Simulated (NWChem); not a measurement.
```tsv
	SMILES	formula	geometry optimised at
A	FC(Br)(Br)Br	CBr3F	PBE0/def2-SVP
B	S(=O)(=O)=O	SO3	PBE0/def2-SVP
C	CC(Cl)Cl	C2H4Cl2	PBE0/def2-SVP
D	[SiH3]Cl	SiH3Cl	PBE0/def2-SVP
```

Task: Rank by dipole moment, lowest first, as NWChem gives it at BLYP/def2-TZVPD.

Result: B (0.00 D), A (0.36 D), D (1.22 D), C (2.01 D)
